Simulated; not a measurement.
# BiAu: one cell under several functionals

How much do pressure and electronic structure of BiAu hang on the functional? The cell is held and solved under LDA, PBEsol, r²SCAN. Some runs scale the volume too.

Method: DFT, scalar-relativistic, functionals as named in each step.

1 further run of the same task is left out (set aside as unsound or not needed).

**1. The structure to begin with**

The structure is cubic, space group F-43m (No. 216). Conventional cell: a = 6.457 Å, b = 6.457 Å, c = 6.457 Å, α = 90.00°, β = 90.00°, γ = 90.00°. Around Au (site symmetry -43m) lie 4 Bi at 2.80 Å. Bi (site symmetry -43m) is surrounded by 4 Au at 2.80 Å.

Structure file:

```
CELL_PARAMETERS angstrom
0.00000 3.22837 3.22837
3.22837 0.00000 3.22837
3.22837 3.22837 0.00000
ATOMIC_POSITIONS crystal
Au 0.00000 0.00000 0.00000
Bi 0.25000 0.25000 0.25000
```

Atoms are numbered in the order of the input: Au1, Bi2.

**2. LDA, LAPW**

input.yaml

```yaml
crystal:
  lattice:
    - [0.0, 3.2283726352, 3.2283726352]
    - [3.2283726352, 0.0, 3.2283726352]
    - [3.2283726352, 3.2283726352, 0.0]
  atoms:
    - { symbol: Au, position: [0.0, 0.0, 0.0] }
    - { symbol: Bi, position: [0.25, 0.25, 0.25] }
kpoints:
  mp_grid: { grid: [11, 11, 11] }
  band_path:
    path:
      - [0.0, 0.0, 0.0]
      - [-0.5, -0.5, 0.0]
      - [-0.375, -0.375, 0.25]
      - [-0.375, 0.0, 0.375]
      - [0.0, 0.0, 0.0]
      - [0.0, 0.0, 0.5]
      - [-0.5, -0.25, 0.25]
      - [-0.5, -0.5, 0.0]
    npoints: 5
scf:
  occupations: { method: fermi_dirac, width: 0.05 }
hamiltonian:
  xc: lda
  pseudopotentials: { kind: all_electron, lapw: { basis_error: 0.001 } }
output:
  forces: true
  stress: true
  eigenvalues: true
```

Log, shortened:

```text
LAPW: plane waves up to 8.381 Å⁻¹, error target 1.0e-3 eV per atom; small_component_spin mean_spin; Au in spheres of 1.395 Å, 43 of its electrons in bands, Dirac shells []; Bi in spheres of 1.401 Å, 37 of its electrons in bands, Dirac shells []
[...]
Pseudopotentials: kind: all_electron
Pseudopotential: Au, LAPW, valence charge 43, Koelling and Harmon's equation, gaussian nucleus
Pseudopotential: Bi, LAPW, valence charge 37, Koelling and Harmon's equation, gaussian nucleus
Functional definition: SPW92
[...]
Crystal: 2 atoms, lattice volume = 67.295 Å³
Basis set: ecut = 267.5892055875006 eV, 645 PW (Γ), exchange–correlation at level 2
Bands: 48, of which v1, the nominal top of the filled ones, is band 40 counted from 1 (39 counted from 0)
Symmetry: 24 space group operations
Space group: F-43m (ITA 216), of the structure as read, at distance tolerance 4.1e-5 Å
k-points: 56 of 1331 (time reversal used)
[...]
SCF iter   1: F=—  HF=-1102335.896001 eV  |F-HF|=—  |Δ(HF+E_count)|=         —  Δρ=1.90e-2  dr2=2.45e-1  ethr=3.05e-4  ⟨swp⟩=2.6  Hψ=16328  notcnv=0
[...]
SCF iter   8: F=-1102335.500916 eV  HF=-1102335.500916 eV  |F-HF|=3.49e-9  |Δ(HF+E_count)|=   3.03e-7  Δρ=3.35e-6  dr2=6.73e-9  ethr=3.52e-10  ⟨swp⟩=2.5  Hψ=7722  notcnv=0
[...]
NSCF: frozen V_eff on 36 k-points
SCF converged after 8 iterations
Free energy (F): -1102335.500916 eV
[...]
E sigma→0 (E₀):  -1102335.495360 eV
Entropy (-TS):   -0.011111 eV (-5.555 meV/atom)
Fermi energy:    11.755272 eV
[...]
--- Forces (eV/Å), atoms counted from 1 ---
  atom   1  Au    -0.00000000    -0.00000000     0.00000000
  atom   2  Bi     0.00000000     0.00000000     0.00000000
[...]
--- Stress (GPa, compression-positive) ---
       -4.455597       0.000000       0.000000
        0.000000      -4.455597      -0.000000
        0.000000      -0.000000      -4.455597
  P = ⅓ Tr σ = -4.4556 GPa (-44.556 kbar)
--- Band table (eV; the first three rows and the last of 56) ---
[...]
```

It took 46 s on 1 thread, shared host.

Result: pressure -4.46 GPa; no gap.

**3. LDA, PAW**

input.yaml: that of step 2 with these lines changed.

```diff
@@ -25,3 +25,3 @@
   xc: lda
-  pseudopotentials: { kind: all_electron, lapw: { basis_error: 0.001 } }
+  pseudopotentials: { kind: paw }
 output:
@@ -30 +30,2 @@
   eigenvalues: true
+  efg: { contact_densities: true }
```

Log, shortened:

```text
Au, Bi: output.efg is read without spin–orbit coupling, which moves field gradients at and beside such atoms by some per cent and up to a factor of two; PAW files take it under magnetization.noncollinear and magnetization.spin_orbit
[...]
Pseudopotentials: kind: paw
Pseudopotential: Au, paw, valence charge 19, recommended cutoff 420 eV (normal)
Pseudopotential: Bi, paw, valence charge 15, recommended cutoff 420 eV (normal)
[... 1 set-up line as earlier in the session ...]
[...]
Crystal: 2 atoms, lattice volume = 67.295 Å³
Basis set: ecut = 420 eV, 1363 PW (Γ)
Bands: 21, of which v1, the nominal top of the filled ones, is band 17 counted from 1 (16 counted from 0)
[... 2 set-up lines as earlier in the session ...]
k-points: 56 of 1331 (time reversal used)
[...]
Free energy (F): -24950.104042 eV
[...]
E sigma→0 (E₀):  -24950.098487 eV
Entropy (-TS):   -0.011110 eV (-5.555 meV/atom)
Fermi energy:    8.695536 eV
[...]
--- Forces (eV/Å), atoms counted from 1 ---
  atom   1  Au    -0.00000000    -0.00000000     0.00000000
  atom   2  Bi    -0.00000000     0.00000000    -0.00000000
[...]
--- Stress (GPa, compression-positive) ---
       -4.462700       0.000000       0.000000
        0.000000      -4.462700      -0.000000
        0.000000      -0.000000      -4.462700
  P = ⅓ Tr σ = -4.4627 GPa (-44.627 kbar)
--- PAW observables at the nuclei: V_zz in 10²¹ V/m², potentials from the cell's mean, atoms counted from 1 ---
  atom   1  Au V_zz =    -0.000000   η = 0.0000   by run symmetry: forbidden
            electrostatic potential = -16450.133521 V   contact ρ = 13028999.110469 e/Å³
  atom   2  Bi V_zz =    -0.000000   η = 0.0000   by run symmetry: forbidden
            electrostatic potential = -17829.441648 V   contact ρ = 17837443.254019 e/Å³
--- Band table (eV; the first three rows and the last of 56) ---
[... band rows left out ...]
[...]
```

It took 8.9 s on 1 thread, shared host.

In short: pressure -4.46 GPa; no gap.

**4. LDA, LAPW, volume × 0.96**

input.yaml

```yaml
crystal:
  lattice:
    - [0.0, 3.1847406293, 3.1847406293]
    - [3.1847406293, 0.0, 3.1847406293]
    - [3.1847406293, 3.1847406293, 0.0]
  atoms:
    - { symbol: Au, position: [0.0, 0.0, 0.0] }
    - { symbol: Bi, position: [0.25, 0.25, 0.25] }
kpoints:
  mp_grid: { grid: [11, 11, 11] }
scf:
  occupations: { method: fermi_dirac, width: 0.05 }
hamiltonian:
  xc: lda
  pseudopotentials: { kind: all_electron, lapw: { basis_error: 0.001 } }
output:
  forces: true
  stress: true
  eigenvalues: true
```

Log, shortened:

```text
LAPW: plane waves up to 8.516 Å⁻¹, error target 1.0e-3 eV per atom; small_component_spin mean_spin; Au in spheres of 1.376 Å, 43 of its electrons in bands, Dirac shells []; Bi in spheres of 1.382 Å, 37 of its electrons in bands, Dirac shells []
[...]
[... 4 set-up lines as earlier in the session ...]
[...]
Crystal: 2 atoms, lattice volume = 64.603 Å³
Basis set: ecut = 276.3258636151776 eV, 645 PW (Γ), exchange–correlation at level 2
Bands: 48, of which v1, the nominal top of the filled ones, is band 40 counted from 1 (39 counted from 0)
[... 1 set-up line as earlier in the session ...]
Space group: F-43m (ITA 216), of the structure as read, at distance tolerance 4.0e-5 Å
k-points: 56 of 1331 (time reversal used)
[...]
SCF iter   1: F=—  HF=-1102335.974669 eV  |F-HF|=—  |Δ(HF+E_count)|=         —  Δρ=2.04e-2  dr2=2.75e-1  ethr=3.42e-4  ⟨swp⟩=2.4  Hψ=16301  notcnv=0
[...]
SCF iter   8: F=-1102335.560963 eV  HF=-1102335.560963 eV  |F-HF|=8.38e-9  |Δ(HF+E_count)|=   1.26e-7  Δρ=3.54e-6  dr2=1.50e-8  ethr=2.91e-10  ⟨swp⟩=2.0  Hψ=7672  notcnv=0
[...]
SCF converged after 8 iterations
Free energy (F): -1102335.560963 eV
[...]
E sigma→0 (E₀):  -1102335.555813 eV
Entropy (-TS):   -0.010301 eV (-5.151 meV/atom)
Fermi energy:    12.474715 eV
[...]
--- Forces (eV/Å), atoms counted from 1 ---
  atom   1  Au    -0.00000000    -0.00000000     0.00000000
  atom   2  Bi     0.00000000     0.00000000     0.00000000
[...]
--- Stress (GPa, compression-positive) ---
       -2.595176      -0.000000       0.000000
       -0.000000      -2.595176      -0.000000
        0.000000      -0.000000      -2.595176
  P = ⅓ Tr σ = -2.5952 GPa (-25.952 kbar)
--- Band table (eV; the first three rows and the last of 56) ---
[...]
```

It took 42 s on 1 thread, shared host.

This run gives: pressure -2.60 GPa; no gap.

**5. LDA, PAW, volume × 0.96**

input.yaml: that of step 4 with these lines changed.

```diff
@@ -14,3 +14,3 @@
   xc: lda
-  pseudopotentials: { kind: all_electron, lapw: { basis_error: 0.001 } }
+  pseudopotentials: { kind: paw }
 output:
@@ -19 +19,2 @@
   eigenvalues: true
+  efg: { contact_densities: true }
```

Log, shortened:

```text
Au, Bi: output.efg is read without spin–orbit coupling, which moves field gradients at and beside such atoms by some per cent and up to a factor of two; PAW files take it under magnetization.noncollinear and magnetization.spin_orbit
[...]
[... 4 set-up lines as earlier in the session ...]
[...]
Crystal: 2 atoms, lattice volume = 64.603 Å³
Basis set: ecut = 420 eV, 1243 PW (Γ)
Bands: 21, of which v1, the nominal top of the filled ones, is band 17 counted from 1 (16 counted from 0)
[... 2 set-up lines as earlier in the session ...]
k-points: 56 of 1331 (time reversal used)
[...]
Free energy (F): -24950.164174 eV
[...]
E sigma→0 (E₀):  -24950.159024 eV
Entropy (-TS):   -0.010301 eV (-5.151 meV/atom)
Fermi energy:    9.287674 eV
[...]
--- Forces (eV/Å), atoms counted from 1 ---
  atom   1  Au    -0.00000000    -0.00000000     0.00000000
  atom   2  Bi    -0.00000000     0.00000000    -0.00000000
[...]
--- Stress (GPa, compression-positive) ---
       -2.602515       0.000000       0.000000
        0.000000      -2.602515      -0.000000
        0.000000      -0.000000      -2.602515
  P = ⅓ Tr σ = -2.6025 GPa (-26.025 kbar)
--- PAW observables at the nuclei: V_zz in 10²¹ V/m², potentials from the cell's mean, atoms counted from 1 ---
  atom   1  Au V_zz =    -0.000000   η = 0.0000   by run symmetry: forbidden
            electrostatic potential = -16450.764467 V   contact ρ = 13029011.425044 e/Å³
  atom   2  Bi V_zz =    +0.000000   η = 0.0000   by run symmetry: forbidden
            electrostatic potential = -17830.186404 V   contact ρ = 17837422.871062 e/Å³
--- Band table (eV; the first three rows and the last of 56) ---
[... band rows left out ...]
[...]
```

Wall time 6.5 s (1 thread, shared host).

In short: pressure -2.60 GPa; no gap.

**6. PBEsol, LAPW**

input.yaml

```yaml
crystal:
  lattice:
    - [0.0, 3.2283726352, 3.2283726352]
    - [3.2283726352, 0.0, 3.2283726352]
    - [3.2283726352, 3.2283726352, 0.0]
  atoms:
    - { symbol: Au, position: [0.0, 0.0, 0.0] }
    - { symbol: Bi, position: [0.25, 0.25, 0.25] }
kpoints:
  mp_grid: { grid: [11, 11, 11] }
  band_path:
    path:
      - [0.0, 0.0, 0.0]
      - [-0.5, -0.5, 0.0]
      - [-0.375, -0.375, 0.25]
      - [-0.375, 0.0, 0.375]
      - [0.0, 0.0, 0.0]
      - [0.0, 0.0, 0.5]
      - [-0.5, -0.25, 0.25]
      - [-0.5, -0.5, 0.0]
    npoints: 5
scf:
  occupations: { method: fermi_dirac, width: 0.05 }
hamiltonian:
  xc: pbesol
  pseudopotentials: { kind: all_electron, lapw: { basis_error: 0.001 } }
output:
  forces: true
  stress: true
  eigenvalues: true
```

Log, shortened:

```text
LAPW: plane waves up to 8.380 Å⁻¹, error target 1.0e-3 eV per atom; small_component_spin mean_spin; Au in spheres of 1.396 Å, 43 of its electrons in bands, Dirac shells []; Bi in spheres of 1.400 Å, 37 of its electrons in bands, Dirac shells []
[...]
[... 3 set-up lines as earlier in the session ...]
Functional definition: PBEsol
[...]
Crystal: 2 atoms, lattice volume = 67.295 Å³
Basis set: ecut = 267.5723775297749 eV, 645 PW (Γ), exchange–correlation at level 2
Bands: 48, of which v1, the nominal top of the filled ones, is band 40 counted from 1 (39 counted from 0)
[... 2 set-up lines as earlier in the session ...]
[...]
the basis was enlarged: its passes take 56.9 KiB over the memory plan, 1 of 1 planned eigensolver slots
[...]
SCF iter   8: F=-1102633.503894 eV  HF=-1102633.503894 eV  |F-HF|=2.33e-10  |Δ(HF+E_count)|=   3.85e-7  Δρ=3.81e-6  dr2=7.53e-9  ethr=4.87e-10  ⟨swp⟩=2.8  Hψ=7748  notcnv=0
[...]
NSCF: frozen V_eff on 36 k-points
SCF converged after 8 iterations
Free energy (F): -1102633.503894 eV
[...]
E sigma→0 (E₀):  -1102633.498422 eV
Entropy (-TS):   -0.010944 eV (-5.472 meV/atom)
Fermi energy:    11.953658 eV
[...]
--- Forces (eV/Å), atoms counted from 1 ---
  atom   1  Au    -0.00000000    -0.00000000     0.00000000
  atom   2  Bi     0.00000000    -0.00000000    -0.00000000
[...]
--- Stress (GPa, compression-positive) ---
       -2.862909       0.000000       0.000000
        0.000000      -2.862909      -0.000000
        0.000000      -0.000000      -2.862909
  P = ⅓ Tr σ = -2.8629 GPa (-28.629 kbar)
--- Band table (eV; the first three rows and the last of 56) ---
[...]
```

Run time: 50 s. Hardware: 1 thread, shared host.

This run gives: pressure -2.86 GPa; no gap.

**7. PBEsol, PAW**

input.yaml: that of step 6 with these lines changed.

```diff
@@ -25,3 +25,3 @@
   xc: pbesol
-  pseudopotentials: { kind: all_electron, lapw: { basis_error: 0.001 } }
+  pseudopotentials: { kind: paw }
 output:
@@ -30 +30,2 @@
   eigenvalues: true
+  efg: { contact_densities: true }
```

Log, shortened:

```text
Au, Bi: output.efg is read without spin–orbit coupling, which moves field gradients at and beside such atoms by some per cent and up to a factor of two; PAW files take it under magnetization.noncollinear and magnetization.spin_orbit
[...]
[... 4 set-up lines as earlier in the session ...]
[...]
Crystal: 2 atoms, lattice volume = 67.295 Å³
Basis set: ecut = 420 eV, 1363 PW (Γ), exchange–correlation on 64×64×64 points (8 copies of the dense FFT grid, shifted against one another)
Bands: 21, of which v1, the nominal top of the filled ones, is band 17 counted from 1 (16 counted from 0)
[... 2 set-up lines as earlier in the session ...]
[...]
Free energy (F): -25248.463487 eV
[...]
E sigma→0 (E₀):  -25248.458016 eV
Entropy (-TS):   -0.010942 eV (-5.471 meV/atom)
Fermi energy:    8.894051 eV
[...]
--- Forces (eV/Å), atoms counted from 1 ---
  atom   1  Au    -0.00000000    -0.00000000    -0.00000000
  atom   2  Bi    -0.00000000     0.00000000     0.00000000
[...]
--- Stress (GPa, compression-positive) ---
       -2.867981       0.000000      -0.000000
       -0.000000      -2.867981      -0.000000
        0.000000      -0.000000      -2.867981
  P = ⅓ Tr σ = -2.8680 GPa (-28.680 kbar)
--- PAW observables at the nuclei: V_zz in 10²¹ V/m², potentials from the cell's mean, atoms counted from 1 ---
  atom   1  Au V_zz =    -0.000000   η = 0.0000   by run symmetry: forbidden
            electrostatic potential = -16449.968064 V   contact ρ = 13062400.915924 e/Å³
  atom   2  Bi V_zz =    +0.000000   η = 0.0000   by run symmetry: forbidden
            electrostatic potential = -17829.424214 V   contact ρ = 17883818.767440 e/Å³
--- Band table (eV; the first three rows and the last of 56) ---
[... band rows left out ...]
[...]
```

Wall time 9.8 s (1 thread, shared host).

Result: pressure -2.87 GPa; no gap.

**8. r²SCAN, LAPW**

input.yaml: that of step 7 with these lines changed.

```diff
@@ -24,4 +24,4 @@
 hamiltonian:
-  xc: pbesol
-  pseudopotentials: { kind: paw }
+  xc: r2scan
+  pseudopotentials: { kind: all_electron, lapw: { basis_error: 0.001 } }
 output:
@@ -30,2 +30 @@
   eigenvalues: true
-  efg: { contact_densities: true }
```

Log, shortened:

```text
LAPW: plane waves up to 8.380 Å⁻¹, error target 1.0e-3 eV per atom; small_component_spin mean_spin; Au in spheres of 1.396 Å, 43 of its electrons in bands, Dirac shells []; Bi in spheres of 1.400 Å, 37 of its electrons in bands, Dirac shells []
[...]
[... 3 set-up lines as earlier in the session ...]
Functional definition: r2SCAN
[...]
Crystal: 2 atoms, lattice volume = 67.295 Å³
Basis set: ecut = 267.5407199853571 eV, 645 PW (Γ), exchange–correlation at level 3
Bands: 48, of which v1, the nominal top of the filled ones, is band 40 counted from 1 (39 counted from 0)
[... 2 set-up lines as earlier in the session ...]
[...]
the basis was enlarged: its passes take 112.9 KiB over the memory plan, 1 of 1 planned eigensolver slots
[...]
SCF iter   9: F=-1103060.991222 eV  HF=-1103060.991222 eV  |F-HF|=0.00e0  |Δ(HF+E_count)|=   1.70e-8  Δρ=1.68e-6  dr2=2.72e-9  dr2_τ=8.39e-10  ethr=1.03e-11 (applied; sched 6.29e-12)  ⟨swp⟩=3.0  Hψ=8132  notcnv=0
[...]
NSCF: frozen V_eff on 36 k-points
SCF converged after 9 iterations
Free energy (F): -1103060.991222 eV
[...]
E sigma→0 (E₀):  -1103060.985998 eV
Entropy (-TS):   -0.010447 eV (-5.224 meV/atom)
Fermi energy:    11.979211 eV
[...]
--- Forces (eV/Å), atoms counted from 1 ---
  atom   1  Au    -0.00000000    -0.00000000    -0.00000000
  atom   2  Bi     0.00000000     0.00000000    -0.00000000
[...]
--- Stress (GPa, compression-positive) ---
       -1.946022      -0.000000       0.000000
       -0.000000      -1.946022      -0.000000
        0.000000      -0.000000      -1.946022
  P = ⅓ Tr σ = -1.9460 GPa (-19.460 kbar)
--- Band table (eV; the first three rows and the last of 56) ---
[...]
```

Run time: 61 s. Hardware: 1 thread, shared host.

In short: pressure -1.95 GPa; no gap.

**9. r²SCAN, PAW**

input.yaml: that of step 8 with these lines changed.

```diff
@@ -25,3 +25,3 @@
   xc: r2scan
-  pseudopotentials: { kind: all_electron, lapw: { basis_error: 0.001 } }
+  pseudopotentials: { kind: paw }
 output:
@@ -30 +30,2 @@
   eigenvalues: true
+  efg: { contact_densities: true }
```

Log, shortened:

```text
Au, Bi: output.efg is read without spin–orbit coupling, which moves field gradients at and beside such atoms by some per cent and up to a factor of two; PAW files take it under magnetization.noncollinear and magnetization.spin_orbit
[...]
[... 1 set-up line as earlier in the session ...]
Pseudopotential: Au, paw, valence charge 19, recommended cutoff 500 eV (meta_gga)
Pseudopotential: Bi, paw, valence charge 15, recommended cutoff 500 eV (meta_gga)
[... 1 set-up line as earlier in the session ...]
[...]
Crystal: 2 atoms, lattice volume = 67.295 Å³
Basis set: ecut = 500 eV, 1687 PW (Γ), exchange–correlation on 144×144×144 points (64 copies of the dense FFT grid, shifted against one another)
Bands: 21, of which v1, the nominal top of the filled ones, is band 17 counted from 1 (16 counted from 0)
[... 2 set-up lines as earlier in the session ...]
[...]
Free energy (F): -25574.008337 eV
[...]
E sigma→0 (E₀):  -25574.003114 eV
Entropy (-TS):   -0.010447 eV (-5.224 meV/atom)
Fermi energy:    8.919610 eV
[...]
--- Forces (eV/Å), atoms counted from 1 ---
  atom   1  Au    -0.00000000    -0.00000000    -0.00000000
  atom   2  Bi    -0.00000000     0.00000000     0.00000000
[...]
--- Stress (GPa, compression-positive) ---
       -1.943621       0.000000       0.000000
       -0.000000      -1.943621      -0.000000
        0.000000      -0.000000      -1.943621
  P = ⅓ Tr σ = -1.9436 GPa (-19.436 kbar)
--- PAW observables at the nuclei: V_zz in 10²¹ V/m², potentials from the cell's mean, atoms counted from 1 ---
  atom   1  Au V_zz =    +0.000000   η = 0.0000   by run symmetry: forbidden
            electrostatic potential = -16450.376725 V   contact ρ = 13073081.022865 e/Å³
  atom   2  Bi V_zz =    +0.000000   η = 0.0000   by run symmetry: forbidden
            electrostatic potential = -17829.584198 V   contact ρ = 17898671.551282 e/Å³
--- Band table (eV; the first three rows and the last of 56) ---
[... band rows left out ...]
[...]
```

Run time: 17 s. Hardware: 1 thread, shared host.

Read from it: pressure -1.94 GPa; no gap.

**10. Functionals side by side**

| run | pressure (GPa) | SCF cycles, all passes |
| --- | --- | --- |
| LDA, LAPW | -4.46 | 8 |
| LDA, PAW | -4.46 | 6 |
| LDA, LAPW, volume × 0.96 | -2.60 | 8 |
| LDA, PAW, volume × 0.96 | -2.60 | 6 |
| PBEsol, LAPW | -2.86 | 8 |
| PBEsol, PAW | -2.87 | 6 |
| r²SCAN, LAPW | -1.95 | 9 |
| r²SCAN, PAW | -1.94 | 6 |

**11. What came out**

| quantity | value |
| --- | --- |
| pressure, LDA (LAPW) | -4.46 GPa |
| pressure, PBEsol (LAPW) | -2.86 GPa |
| pressure, r²SCAN (LAPW) | -1.95 GPa |
| pressure, LDA, LAPW, volume × 0.96 | -2.60 GPa |

What this shows: At the same cell the pressure rises in the order LDA (-4.5 GPa) < PBEsol (-2.9 GPa) < r²SCAN (-1.9 GPa) (LAPW): the lower it is, the smaller the cell that the functional wants. Over the pairs set side by side here (LDA, LDA, PBEsol, r²SCAN), PAW stays within 0.01 GPa of LAPW. Spin-orbit coupling is left out, though the cell holds Bi; in elements this heavy it can shift bands and gaps by tenths of an eV.
